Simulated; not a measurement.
# Na6N: one candidate of a structure search, part 3 of 4

Aim: relax a trial structure of Na6N and see where it ends.

DFT PBE, scalar-relativistic, plane waves, PAW.

## 4. Relaxation on the finer mesh

The end of the coarse run is made exact in the group found at a tolerance of 0.06 Å and reduced to its primitive cell.

The input, input.yaml:

```yaml
crystal:
  lattice:
    - [7.8015836632, 0.0, 0.0]
    - [0.0, 7.8015836632, 0.0]
    - [0.0, 0.0, 7.8015836632]
  atoms:
    - { symbol: Na, position: [0.0, 0.0, 0.3065231474] }
    - { symbol: Na, position: [0.0, 0.0, 0.6934768526] }
    - { symbol: Na, position: [0.3065231474, 0.0, 0.0] }
    - { symbol: Na, position: [0.6934768526, 0.0, 0.0] }
    - { symbol: Na, position: [0.0, 0.3065231474, 0.0] }
    - { symbol: Na, position: [0.0, 0.6934768526, 0.0] }
    - { symbol: "N", position: [0.5, 0.5, 0.5] }
basis:
  ecutwfc: 420
kpoints:
  mp_grid: { grid: [6, 6, 6] }
hamiltonian:
  xc: pbe
scf:
  occupations: { method: gaussian, width: 0.1 }
output:
  forces: true
  stress: true
  eigenvalues: true
relax:
  adjacent_minimum: "off"
  f_tol: 0.01
  max_steps: 80
  cell: { stress_tol: 0.05 }
```

Launch:

```
dft run input.yaml --threads 1 --pin off --max-ram 2048MiB --backend cpu --events-out ev --progress --plain --runs-dir out
```

What it wrote:

```text
Warning: RAYON_NUM_THREADS=1 ignored (pool sized by the plan → 1); use --threads N
Engine: dft, x86_64-unknown-linux-gnu
Pseudopotentials: kind: paw
Pseudopotential: Na, paw, valence charge 9, recommended cutoff 420 eV (normal), Na.paw
Pseudopotential: N, paw, valence charge 5, recommended cutoff 420 eV (normal), N.paw
Functional definition: PBE
  parameter kappa = 0.804
  parameter beta = 0.06672455060314922
  exchange = pbe_x(kappa = kappa, mu = beta*pi^2/3)
  correlation = pbe_c(beta = beta)
Crystal: 7 atoms, lattice volume = 474.841 Å³
Basis set: ecut = 420 eV, 9171 PW (Γ), exchange–correlation on 108×108×108 points (8 copies of the dense FFT grid, shifted against one another)
Bands: 37, of which v1, the nominal top of the filled ones, is band 30 counted from 1 (29 counted from 0)
Symmetry: 48 space group operations
Space group: Pm-3m (ITA 221), of the structure as read, at distance tolerance 7.8e-5 Å
k-points: 20 of 216
Non-local potential: Na, projectors of the file, l = 0: 3, l = 1: 2, l = 2: 1
Non-local potential: N, projectors of the file, l = 0: 2, l = 1: 2, l = 2: 1
PAW form: soft (Blöchl's): semilocal exchange-correlation on the pseudo side does not see the compensation charge
PAW one-centre angular grid: Na, 110 points (default); XC on 64 Gauss nodes
PAW one-centre angular grid: N, 110 points (default); XC on 64 Gauss nodes
Initial density: superposition of atomic densities (neutral atoms: chi_scale 0, normalization atom), corrected by the library's trained network
Initial wavefunctions: pseudopotential atomic-orbital guess
Functional: x = pbe(κ = 0.804, μ = 0.2195149727645171), c = pbe(β = 0.06672455060314922)
SCF iter   1: F=—  HF=-9302.034013 eV  |F-HF|=—  |Δ(HF+E_count)|=         —  Δρ=6.76e-2  dr2=6.21e1  ethr=1.77e-3  ⟨swp⟩=8.1  Hψ=3425  notcnv=0
preconditioner: auto → LDOS  [metal: Δε(μ)=0.023 eV  Ē_g=4.148 eV  σ=0.100 eV  W_gap=0.13  n_scr=56 (ndim 8)  ℏωp=5.1 eV  f_vac=0.354  D(μ)=6.64/eV (n_scr^D=26)  β→1.0]
SCF iter   2: F=—  HF=-9394.512019 eV  |F-HF|=—  |Δ(HF+E_count)|=    9.25e1  Δρ=1.63e-1  dr2=3.57e2  ethr=1.77e-3  ⟨swp⟩=6.1  Hψ=1621  notcnv=0  defer=41  recentre
preconditioner: auto → Resta (q_TF=auto, 1.927 Å⁻¹)  ε∞=3.7  [insulator: Δε(μ)=0.203 eV  Ē_g=3.410 eV  σ=0.100 eV  W_gap=0.84  n_scr=56 (ndim 8)  ℏωp=5.7 eV  f_vac=0.480  D(μ)=0.87/eV (n_scr^D=0)  ε∞_Penn≈3.7  vacuum switching on, ρ_ref=8.4e-4 e/Å³  β→0.5]
SCF iter   3: F=—  HF=-9302.478269 eV  |F-HF|=—  |Δ(HF+E_count)|=    9.20e1  Δρ=8.57e-2  dr2=9.29e1  ethr=1.77e-3  ⟨swp⟩=4.5  Hψ=1534  notcnv=0  defer=35
SCF iter   4: F=—  HF=-9293.822156 eV  |F-HF|=—  |Δ(HF+E_count)|=    8.66e0  Δρ=4.38e-2  dr2=2.04e1  ethr=1.77e-3  ⟨swp⟩=3.1  Hψ=1339  notcnv=0  defer=22
SCF iter   5: F=—  HF=-9293.323652 eV  |F-HF|=—  |Δ(HF+E_count)|=   4.99e-1  Δρ=2.09e-2  dr2=1.04e1  ethr=1.77e-3  ⟨swp⟩=2.3  Hψ=1121  notcnv=0  defer=10
SCF iter   6: F=—  HF=-9293.214805 eV  |F-HF|=—  |Δ(HF+E_count)|=   1.09e-1  Δρ=1.45e-2  dr2=5.87e0  ethr=1.77e-3  ⟨swp⟩=1.0  Hψ=816  notcnv=0  defer=10
SCF iter   7: F=—  HF=-9293.222483 eV  |F-HF|=—  |Δ(HF+E_count)|=   7.68e-3  Δρ=1.27e-2  dr2=4.99e0  ethr=1.77e-3  ⟨swp⟩=1.0  Hψ=719  notcnv=0  defer=10
SCF iter   8: F=—  HF=-9294.238312 eV  |F-HF|=—  |Δ(HF+E_count)|=    1.02e0  Δρ=4.49e-2  dr2=3.44e1  ethr=1.77e-3  ⟨swp⟩=2.0  Hψ=825  notcnv=0  defer=11  recentre
SCF iter   9: F=—  HF=-9293.110828 eV  |F-HF|=—  |Δ(HF+E_count)|=    1.13e0  Δρ=7.06e-3  dr2=5.90e-1  ethr=1.77e-3  ⟨swp⟩=2.0  Hψ=1071  notcnv=0  defer=11
SCF iter  10: F=—  HF=-9293.246140 eV  |F-HF|=—  |Δ(HF+E_count)|=   1.35e-1  Δρ=1.42e-2  dr2=5.94e0  ethr=1.00e-3  ⟨swp⟩=1.8  Hψ=775  notcnv=0  defer=12  recentre
SCF iter  11: F=—  HF=-9293.064852 eV  |F-HF|=—  |Δ(HF+E_count)|=   1.81e-1  Δρ=6.17e-3  dr2=4.07e-1  ethr=1.00e-3  ⟨swp⟩=1.6  Hψ=873  notcnv=0  defer=17
SCF iter  12: F=—  HF=-9293.037917 eV  |F-HF|=—  |Δ(HF+E_count)|=   2.69e-2  Δρ=1.27e-2  dr2=3.38e0  ethr=6.91e-4  ⟨swp⟩=2.0  Hψ=971  notcnv=0  defer=22  recentre
SCF iter  13: F=—  HF=-9293.085004 eV  |F-HF|=—  |Δ(HF+E_count)|=   4.71e-2  Δρ=1.36e-2  dr2=4.24e0  ethr=6.91e-4  ⟨swp⟩=1.9  Hψ=835  notcnv=0  defer=25
SCF iter  14: F=—  HF=-9293.015473 eV  |F-HF|=—  |Δ(HF+E_count)|=   6.95e-2  Δρ=1.25e-2  dr2=3.13e0  ethr=6.91e-4  ⟨swp⟩=2.0  Hψ=948  notcnv=0  defer=26
SCF iter  15: F=—  HF=-9292.880860 eV  |F-HF|=—  |Δ(HF+E_count)|=   1.35e-1  Δρ=9.48e-4  dr2=5.34e-3  ethr=6.91e-4  ⟨swp⟩=2.0  Hψ=880  notcnv=0  defer=26
SCF iter  16: F=—  HF=-9292.910286 eV  |F-HF|=—  |Δ(HF+E_count)|=   2.94e-2  Δρ=3.86e-4  dr2=5.75e-4  ethr=9.05e-6  ⟨swp⟩=2.0  Hψ=1099  notcnv=0  defer=30
SCF iter  17: F=—  HF=-9292.927610 eV  |F-HF|=—  |Δ(HF+E_count)|=   1.73e-2  Δρ=1.13e-4  dr2=3.27e-4  ethr=9.74e-7  ⟨swp⟩=2.1  Hψ=899  notcnv=0  defer=30
SCF iter  18: F=—  HF=-9292.927763 eV  |F-HF|=—  |Δ(HF+E_count)|=   1.53e-4  Δρ=9.93e-5  dr2=1.60e-4  ethr=5.54e-7  ⟨swp⟩=2.0  Hψ=841  notcnv=0  defer=30
SCF iter  19: F=—  HF=-9292.927817 eV  |F-HF|=—  |Δ(HF+E_count)|=   5.45e-5  Δρ=4.63e-5  dr2=1.99e-5  ethr=2.72e-7  ⟨swp⟩=2.0  Hψ=789  notcnv=0  defer=30
SCF iter  20: F=—  HF=-9292.927934 eV  |F-HF|=—  |Δ(HF+E_count)|=   1.17e-4  Δρ=1.38e-5  dr2=2.08e-6  ethr=3.38e-8  ⟨swp⟩=2.0  Hψ=798  notcnv=0  defer=30
SCF iter  21: F=—  HF=-9292.927941 eV  |F-HF|=—  |Δ(HF+E_count)|=   7.38e-6  Δρ=1.42e-5  dr2=2.90e-6  ethr=3.52e-9  ⟨swp⟩=2.4  Hψ=840  notcnv=0  defer=30
SCF iter  22: F=—  HF=-9292.927942 eV  |F-HF|=—  |Δ(HF+E_count)|=   2.69e-7  Δρ=5.34e-6  dr2=4.23e-7  ethr=3.52e-9  ⟨swp⟩=1.8  Hψ=735  notcnv=0  defer=30
SCF iter  23: F=-9292.927942 eV  HF=-9292.927942 eV  |F-HF|=2.87e-8  |Δ(HF+E_count)|=   8.67e-8  Δρ=1.78e-6  dr2=5.00e-8  ethr=1.69e-10  ⟨swp⟩=10.6  Hψ=3110  notcnv=0
SCF 1 converged in 23 iterations: F = -9292.927942 eV  dr2 = 5.00e-8
relax step   1: F+E_penalty+E_count = -9292.92794176 eV  Δ(F+E_penalty+E_count) = +0.000e0 eV  max|allowed force component| = 4.916e-3 eV/Å  Δτ_max = 0.0000 Å  P = +0.229 GPa  Ω = 474.841 Å³  (23 SCF iters, dr2 threshold 1.00e-7 eV, accepted)
Crystal: 7 atoms, lattice volume = 480.833 Å³
Basis set: ecut = 420 eV, 9435 PW (Γ), exchange–correlation on 108×108×108 points (8 copies of the dense FFT grid, shifted against one another)
Initial density: handed on by an earlier stage of this run
Initial wavefunctions: those handed on with the density
iter 1 solved again at ethr=3.34e-4 eV; its pass at ethr=3.10e-3 eV (dr2=1.97e-1 eV) is discarded
SCF iter   1: F=—  HF=-9292.939881 eV  |F-HF|=—  |Δ(HF+E_count)|=         —  Δρ=3.73e-3  dr2=2.02e-1  ethr=3.34e-4  ⟨swp⟩=1.0  Hψ=3206  notcnv=0
preconditioner: auto → LDOS  [metal: Δε(μ)=0.008 eV  Ē_g=1.991 eV  σ=0.100 eV  W_gap=0.04  n_scr=56 (ndim 8)  ℏωp=5.1 eV  f_vac=0.369  D(μ)=26.31/eV (n_scr^D=250)  β→1.0]
SCF iter   2: F=—  HF=-9292.934368 eV  |F-HF|=—  |Δ(HF+E_count)|=   5.51e-3  Δρ=3.34e-4  dr2=8.71e-4  ethr=3.34e-4  ⟨swp⟩=1.0  Hψ=740  notcnv=0
SCF iter   3: F=—  HF=-9292.935158 eV  |F-HF|=—  |Δ(HF+E_count)|=   7.90e-4  Δρ=5.82e-5  dr2=2.31e-5  ethr=1.48e-6  ⟨swp⟩=2.0  Hψ=849  notcnv=0
SCF iter   4: F=—  HF=-9292.935293 eV  |F-HF|=—  |Δ(HF+E_count)|=   1.35e-4  Δρ=4.12e-5  dr2=9.33e-6  ethr=3.91e-8  ⟨swp⟩=2.0  Hψ=1351  notcnv=0
SCF iter   5: F=—  HF=-9292.935291 eV  |F-HF|=—  |Δ(HF+E_count)|=   1.74e-6  Δρ=1.49e-5  dr2=1.69e-6  ethr=1.58e-8  ⟨swp⟩=2.1  Hψ=1242  notcnv=0
SCF iter   6: F=—  HF=-9292.935293 eV  |F-HF|=—  |Δ(HF+E_count)|=   1.52e-6  Δρ=4.45e-6  dr2=1.73e-7  ethr=2.87e-9  ⟨swp⟩=2.0  Hψ=872  notcnv=0
SCF iter   7: F=-9292.935293 eV  HF=-9292.935293 eV  |F-HF|=4.33e-9  |Δ(HF+E_count)|=   6.85e-8  Δρ=6.80e-7  dr2=7.50e-9  ethr=2.23e-10  ⟨swp⟩=4.8  Hψ=2248  notcnv=0
SCF 2 converged in 7 iterations: F = -9292.935293 eV  dr2 = 7.50e-9
relax step   2: F+E_penalty+E_count = -9292.93529290 eV  Δ(F+E_penalty+E_count) = -7.351e-3 eV  max|allowed force component| = 3.402e-3 eV/Å  Δτ_max = 0.0023 Å  P = +0.202 GPa  Ω = 480.833 Å³  energy of the carried Pulay correction = -7.559e-4 eV  (7 SCF iters, dr2 threshold 1.31e-7 eV, accepted)
Crystal: 7 atoms, lattice volume = 529.319 Å³
Basis set: ecut = 420 eV, 10395 PW (Γ), exchange–correlation on 108×108×108 points (8 copies of the dense FFT grid, shifted against one another)
SCF iter   1: F=—  HF=-9293.240548 eV  |F-HF|=—  |Δ(HF+E_count)|=         —  Δρ=2.99e-2  dr2=1.44e1  ethr=3.10e-3  ⟨swp⟩=7.0  Hψ=2600  notcnv=0
preconditioner: auto → LDOS  [metal: Δε(μ)=0.014 eV  Ē_g=2.012 eV  σ=0.100 eV  W_gap=0.08  n_scr=56 (ndim 8)  ℏωp=4.8 eV  f_vac=0.396  D(μ)=18.95/eV (n_scr^D=146)  β→1.0]
SCF iter   2: F=—  HF=-9292.934964 eV  |F-HF|=—  |Δ(HF+E_count)|=   3.06e-1  Δρ=8.17e-3  dr2=9.74e-1  ethr=3.10e-3  ⟨swp⟩=2.0  Hψ=1000  notcnv=0  defer=30
SCF iter   3: F=—  HF=-9292.959790 eV  |F-HF|=—  |Δ(HF+E_count)|=   2.48e-2  Δρ=1.45e-3  dr2=2.21e-2  ethr=1.65e-3  ⟨swp⟩=2.0  Hψ=800  notcnv=0  defer=30
SCF iter   4: F=—  HF=-9292.959120 eV  |F-HF|=—  |Δ(HF+E_count)|=   6.70e-4  Δρ=2.69e-4  dr2=4.89e-4  ethr=3.75e-5  ⟨swp⟩=2.0  Hψ=1174  notcnv=0  defer=30
SCF iter   5: F=—  HF=-9292.959245 eV  |F-HF|=—  |Δ(HF+E_count)|=   1.25e-4  Δρ=5.72e-5  dr2=9.66e-5  ethr=8.29e-7  ⟨swp⟩=2.0  Hψ=1322  notcnv=0  defer=30
SCF iter   6: F=—  HF=-9292.959417 eV  |F-HF|=—  |Δ(HF+E_count)|=   1.72e-4  Δρ=1.27e-5  dr2=2.25e-6  ethr=1.64e-7  ⟨swp⟩=2.0  Hψ=860  notcnv=0  defer=16
SCF iter   7: F=—  HF=-9292.959419 eV  |F-HF|=—  |Δ(HF+E_count)|=   1.55e-6  Δρ=5.24e-6  dr2=4.71e-7  ethr=1.72e-10  ⟨swp⟩=11.4  Hψ=3413  notcnv=0
SCF iter   8: F=—  HF=-9292.959419 eV  |F-HF|=—  |Δ(HF+E_count)|=   1.81e-7  Δρ=2.86e-6  dr2=1.13e-7  ethr=1.72e-10  ⟨swp⟩=5.0  Hψ=2441  notcnv=0
SCF iter   9: F=-9292.959419 eV  HF=-9292.959419 eV  |F-HF|=1.03e-8  |Δ(HF+E_count)|=   9.62e-9  Δρ=9.34e-7  dr2=1.52e-8  ethr=1.72e-10  ⟨swp⟩=4.0  Hψ=2098  notcnv=0
SCF 3 converged in 9 iterations: F = -9292.959419 eV  dr2 = 1.52e-8
relax step   3: F+E_penalty+E_count = -9292.95941875 eV  Δ(F+E_penalty+E_count) = -2.413e-2 eV  max|allowed force component| = 1.508e-2 eV/Å  Δτ_max = 0.0103 Å  P = -0.001 GPa  Ω = 529.319 Å³  energy of the carried Pulay correction = -6.542e-3 eV  (9 SCF iters, dr2 threshold 1.02e-7 eV, accepted)
[... 10 lines left out ...]
relax step   4: F+E_penalty+E_count = -9292.95885412 eV  Δ(F+E_penalty+E_count) = +5.646e-4 eV  max|allowed force component| = 2.464e-2 eV/Å  Δτ_max = 0.0138 Å  P = +0.005 GPa  Ω = 530.816 Å³  energy of the carried Pulay correction = -6.712e-3 eV  (6 SCF iters, dr2 threshold 1.42e-8 eV, rejected (line search))
[... 13 lines left out ...]
relax step   5: F+E_penalty+E_count = -9292.95958368 eV  Δ(F+E_penalty+E_count) = -1.649e-4 eV  max|allowed force component| = 3.036e-4 eV/Å  Δτ_max = 0.0052 Å  P = +0.001 GPa  Ω = 530.036 Å³  energy of the carried Pulay correction = -6.623e-3 eV  (9 SCF iters, accepted)
Basis set: ecut = 420 eV, 10395 PW (Γ), exchange–correlation on 120×120×120 points (8 copies of the dense FFT grid, shifted against one another)
Initial wavefunctions: pseudopotential atomic-orbital guess (no wavefunctions were taken with the density)
iter 1 solved again at ethr=8.57e-5 eV; its pass at ethr=3.10e-3 eV (dr2=5.06e-2 eV) is discarded
SCF iter   1: F=—  HF=-9292.900225 eV  |F-HF|=—  |Δ(HF+E_count)|=         —  Δρ=1.13e-3  dr2=1.78e-2  ethr=8.57e-5  ⟨swp⟩=1.3  Hψ=4374  notcnv=0
preconditioner: auto → LDOS  [metal: Δε(μ)=0.012 eV  Ē_g=1.901 eV  σ=0.100 eV  W_gap=0.07  n_scr=56 (ndim 8)  ℏωp=4.8 eV  f_vac=0.396  D(μ)=29.74/eV (n_scr^D=256)  β→1.0]
SCF iter   2: F=—  HF=-9292.970268 eV  |F-HF|=—  |Δ(HF+E_count)|=   7.00e-2  Δρ=8.31e-4  dr2=1.11e-2  ethr=3.02e-5  ⟨swp⟩=2.0  Hψ=947  notcnv=0
SCF iter   3: F=—  HF=-9292.968850 eV  |F-HF|=—  |Δ(HF+E_count)|=   1.42e-3  Δρ=3.75e-4  dr2=2.33e-3  ethr=1.87e-5  ⟨swp⟩=1.0  Hψ=740  notcnv=0
SCF iter   4: F=—  HF=-9292.961585 eV  |F-HF|=—  |Δ(HF+E_count)|=   7.26e-3  Δρ=1.37e-4  dr2=1.43e-4  ethr=3.95e-6  ⟨swp⟩=1.9  Hψ=778  notcnv=0
SCF iter   5: F=—  HF=-9292.970501 eV  |F-HF|=—  |Δ(HF+E_count)|=   8.92e-3  Δρ=1.68e-4  dr2=5.04e-4  ethr=2.42e-7  ⟨swp⟩=2.0  Hψ=864  notcnv=0
SCF iter   6: F=—  HF=-9292.970534 eV  |F-HF|=—  |Δ(HF+E_count)|=   3.26e-5  Δρ=7.04e-5  dr2=9.23e-5  ethr=2.42e-7  ⟨swp⟩=2.0  Hψ=799  notcnv=0
SCF iter   7: F=—  HF=-9292.970470 eV  |F-HF|=—  |Δ(HF+E_count)|=   6.34e-5  Δρ=6.98e-6  dr2=6.61e-7  ethr=1.57e-7  ⟨swp⟩=2.0  Hψ=802  notcnv=0
SCF iter   8: F=—  HF=-9292.970425 eV  |F-HF|=—  |Δ(HF+E_count)|=   4.52e-5  Δρ=2.75e-6  dr2=3.60e-7  ethr=1.12e-9  ⟨swp⟩=2.0  Hψ=853  notcnv=0
SCF iter   9: F=—  HF=-9292.970425 eV  |F-HF|=—  |Δ(HF+E_count)|=   7.88e-8  Δρ=7.34e-6  dr2=1.26e-6  ethr=6.10e-10  ⟨swp⟩=1.9  Hψ=771  notcnv=0  recentre
SCF iter  10: F=—  HF=-9292.970425 eV  |F-HF|=—  |Δ(HF+E_count)|=   2.70e-7  Δρ=6.38e-7  dr2=6.28e-9  ethr=6.10e-10  ⟨swp⟩=2.0  Hψ=860  notcnv=0
SCF iter  11: F=—  HF=-9292.970425 eV  |F-HF|=—  |Δ(HF+E_count)|=   3.63e-8  Δρ=2.65e-7  dr2=9.95e-10  ethr=1.06e-11  ⟨swp⟩=3.0  Hψ=1296  notcnv=0
SCF iter  12: F=—  HF=-9292.970425 eV  |F-HF|=—  |Δ(HF+E_count)|=  3.64e-11  Δρ=1.76e-7  dr2=4.24e-10  ethr=1.69e-12  ⟨swp⟩=2.0  Hψ=846  notcnv=0
SCF iter  13: F=-9292.970425 eV  HF=-9292.970425 eV  |F-HF|=5.46e-12  |Δ(HF+E_count)|=  6.48e-10  Δρ=4.58e-8  dr2=3.65e-11  ethr=1.00e-12  ⟨swp⟩=3.1  Hψ=2256  notcnv=0
SCF 6 converged in 13 iterations: F = -9292.970425 eV  dr2 = 3.65e-11
relax step   6: F+E_penalty+E_count = -9292.97042544 eV  Δ(F+E_penalty+E_count) = -1.084e-2 eV  max|allowed force component| = 2.833e-4 eV/Å  Δτ_max = 0.0000 Å  P = +0.029 GPa  Ω = 530.036 Å³  stress off target by 2.94e-2 GPa  SCF on the basis re-selected at this cell (its energy is not comparable with the rows above)  (13 SCF iters)
basis re-selected at this cell: Δ(F+E_penalty+E_count) = -1.084e-2 eV, ΔP = +0.029 GPa vs the last step (what re-selecting the basis moved, of the pressure what is left beyond the Pulay correction that the steps carried, after the strain that the cell walked since its last selection, with what the two solves' SCF thresholds leave and, on support functions, any second-order correction that the steps lacked; it is no measure of the basis error at this ecutwfc). The dense FFT grid was sized anew with the basis: this SCF ran on 60×60×60 points, the steps before it on 54×54×54, so part of this shift can come from that change (see relax.cell in the input reference). This SCF's stress stands 2.94e-2 GPa from its target on what of the cell is left free (relax.cell.stress_tol is 5.00e-2 GPa) and its largest allowed force component is 2.83e-4 eV/Å (relax.f_tol is 1.00e-2 eV/Å): within both
SCF converged after 13 iterations
Free energy (F): -9292.970425 eV
Harris-Foulkes:  -9292.970425 eV  (|F-HF|=5.46e-12)
Internal energy: -9292.819283 eV  (E = F + TS)
E sigma→0 (E₀):  -9292.894854 eV
Entropy (-TS):   -0.151142 eV (-21.592 meV/atom)
Fermi energy:    -1.250313 eV
--- Per-component energies (eV) ---
  E_band       = -1657.827121
  E_kinetic    = 838.748404
  E_local      = -11497.932766  (includes V_loc(G=0)·N_el)
  E_nonlocal   = 738.404150
  E_hartree    = 4441.069673
  E_xc         = -282.824023
  E_vxc        = -361.880999  (∫ρ·V_xc dr)
  E_paw        = -1704.805485  (= ΣΔE_a)
  E_vpaw       = -257.305198  (= ΣTr[D̂ρ^β])
  E_aug_tail   = -0.000060  (compensation charges beyond the density's cutoff)
  E_ewald      = -1825.479177
  E_smearing   = -0.151142  (= −TS)
  E_closure    = -0.000000  (closes the sum)
  Σ components = -9292.970425   (vs F -9292.970425, Δ=0.00e0)
--- Forces (eV/Å), atoms counted from 1 ---
  atom   1  Na    -0.00000000    -0.00000000    -0.00028332
  atom   2  Na     0.00000000     0.00000000     0.00028332
  atom   3  Na    -0.00028332     0.00000000     0.00000000
  atom   4  Na     0.00028332    -0.00000000    -0.00000000
  atom   5  Na     0.00000000    -0.00028332     0.00000000
  atom   6  Na    -0.00000000     0.00028332    -0.00000000
  atom   7  N     -0.00000000    -0.00000000    -0.00000000
  max |Σ_I F_I| component: 1.30e-17 eV/Å
--- Stress (GPa, compression-positive) ---
        0.029416      -0.000000      -0.000000
       -0.000000       0.029416      -0.000000
        0.000000      -0.000000       0.029416
  P = ⅓ Tr σ = 0.0294 GPa (0.294 kbar)
--- Band table (eV; the first three rows and the last of 20) ---
  k-point 0: bands = ["-54.7349", "-54.7325", "-54.7325", "-54.7304", "-54.7304", "-54.7304", "-26.7016", "-26.6705", "-26.6705", "-26.6615", "-26.6615", "-26.6615", "-26.6594", "-26.6594", "-26.6594", "-26.6524", "-26.6524", "-26.6524", "-26.6392", "-26.6392", "-26.6392", "-26.6297", "-26.6297", "-26.6297", "-12.5044", "-3.3685", "-1.3028", "-1.3028", "-1.3028", "-0.6836", "-0.6836", "-0.6753", "-0.6753", "-0.6753", "-0.1869", "1.6483", "1.6483"]
  k-point 1: bands = ["-54.7348", "-54.7326", "-54.7325", "-54.7304", "-54.7304", "-54.7303", "-26.7005", "-26.6748", "-26.6705", "-26.6617", "-26.6617", "-26.6596", "-26.6596", "-26.6594", "-26.6579", "-26.6524", "-26.6516", "-26.6516", "-26.6397", "-26.6397", "-26.6392", "-26.6302", "-26.6296", "-26.6296", "-12.5044", "-3.3340", "-1.3768", "-1.2970", "-1.2970", "-1.1687", "-0.6689", "-0.6560", "-0.6560", "-0.3549", "0.1969", "1.3313", "1.3313"]
  k-point 2: bands = ["-54.7346", "-54.7330", "-54.7325", "-54.7304", "-54.7304", "-54.7301", "-26.6974", "-26.6814", "-26.6705", "-26.6620", "-26.6620", "-26.6599", "-26.6599", "-26.6594", "-26.6533", "-26.6524", "-26.6502", "-26.6502", "-26.6408", "-26.6408", "-26.6392", "-26.6312", "-26.6293", "-26.6293", "-12.5044", "-3.2539", "-1.7102", "-1.2858", "-1.2858", "-1.2746", "-0.6380", "-0.6116", "-0.6116", "-0.2614", "0.9284", "0.9830", "0.9830"]
  k-point 19: bands = ["-54.7333", "-54.7333", "-54.7333", "-54.7320", "-54.7296", "-54.7296", "-26.6846", "-26.6846", "-26.6846", "-26.6643", "-26.6643", "-26.6643", "-26.6564", "-26.6474", "-26.6474", "-26.6474", "-26.6471", "-26.6471", "-26.6471", "-26.6442", "-26.6442", "-26.6442", "-26.6249", "-26.6249", "-12.5044", "-2.8089", "-1.6937", "-1.6937", "-1.6937", "-1.3086", "-1.3086", "-1.3086", "0.2318", "0.2318", "0.2318", "1.7761", "1.7761"]
--- Relaxed structure (5 steps of the walk, 4 accepted, 1 SCFs on fresh bases) ---
  F+E_penalty+E_count = -9292.97042544 eV   max|allowed force component| = 2.833e-4 eV/Å   (the final SCF, on the basis selected at the relaxed cell)
  cell:  # Å, volume = 530.0362 Å³
    - [8.092856474994853, 8.024708101613483e-35, -3.932106969790606e-34]
    - [8.024708101613483e-35, 8.092856474994853, 5.135813185032629e-34]
    - [1.2037062152420224e-34, 5.135813185032629e-34, 8.092856474994853]
  atoms:
    - { symbol: Na, position: [-1.0323638928993183e-19, -1.0323638928993201e-19, 0.30425479285424323] }
    - { symbol: Na, position: [-1.0323638928993169e-19, -1.0323638928993201e-19, 0.6957452071457568] }
    - { symbol: Na, position: [0.30425479285424323, -1.0323638928993193e-19, -1.0323638928993208e-19] }
    - { symbol: Na, position: [0.6957452071457568, -1.0323638928993195e-19, -1.0323638928993203e-19] }
    - { symbol: Na, position: [-1.032363892899318e-19, 0.30425479285424323, -1.0323638928993208e-19] }
    - { symbol: Na, position: [-1.0323638928993178e-19, 0.6957452071457568, -1.0323638928993197e-19] }
    - { symbol: N, position: [0.5, 0.5, 0.5] }
```

Run time: 1.7 min. Hardware: 1 thread of Intel Xeon Platinum 8488C (Sapphire Rapids), shared host; peak memory 0.81 GiB.

Relaxation path:

| step | energy from step 1 (eV/cell) | largest force component (eV/Å) | pressure (GPa) | volume (Å³) |
| --- | --- | --- | --- | --- |
| 1 | 0.0000 | 0.0049 | 0.23 | 474.84 |
| 2 | -0.0074 | 0.0034 | 0.20 | 480.83 |
| 3 | -0.0315 | 0.0151 | 0.00 | 529.32 |
| 4 | -0.0309 | 0.0246 | 0.01 | 530.82 |
| 5 | -0.0316 | 0.0003 | 0.00 | 530.04 |
| 6 | -0.0425 | 0.0003 | 0.03 | 530.04 |

Step 1 is the start. Step 6 repeats the geometry before it on a plane-wave basis chosen anew for that cell, so its energy need not be comparable with the rows above. Step 4 was tried and not accepted.

|  | before | after | change |
| --- | --- | --- | --- |
| a (Å) | 7.802 | 8.093 | +3.7 % |
| b (Å) | 7.802 | 8.093 | +3.7 % |
| c (Å) | 7.802 | 8.093 | +3.7 % |
| volume (Å³/atom) | 67.83 | 75.72 | +11.6 % |
| shortest distance (Å) | 3.019 | 3.168 | +4.9 % |
| space group (0.01 Å) | Pm-3m | Pm-3m | same |

Forces and stress were held to the start's 48 operations: a distortion of lower symmetry was not tested.

[end of part 3 of 4]
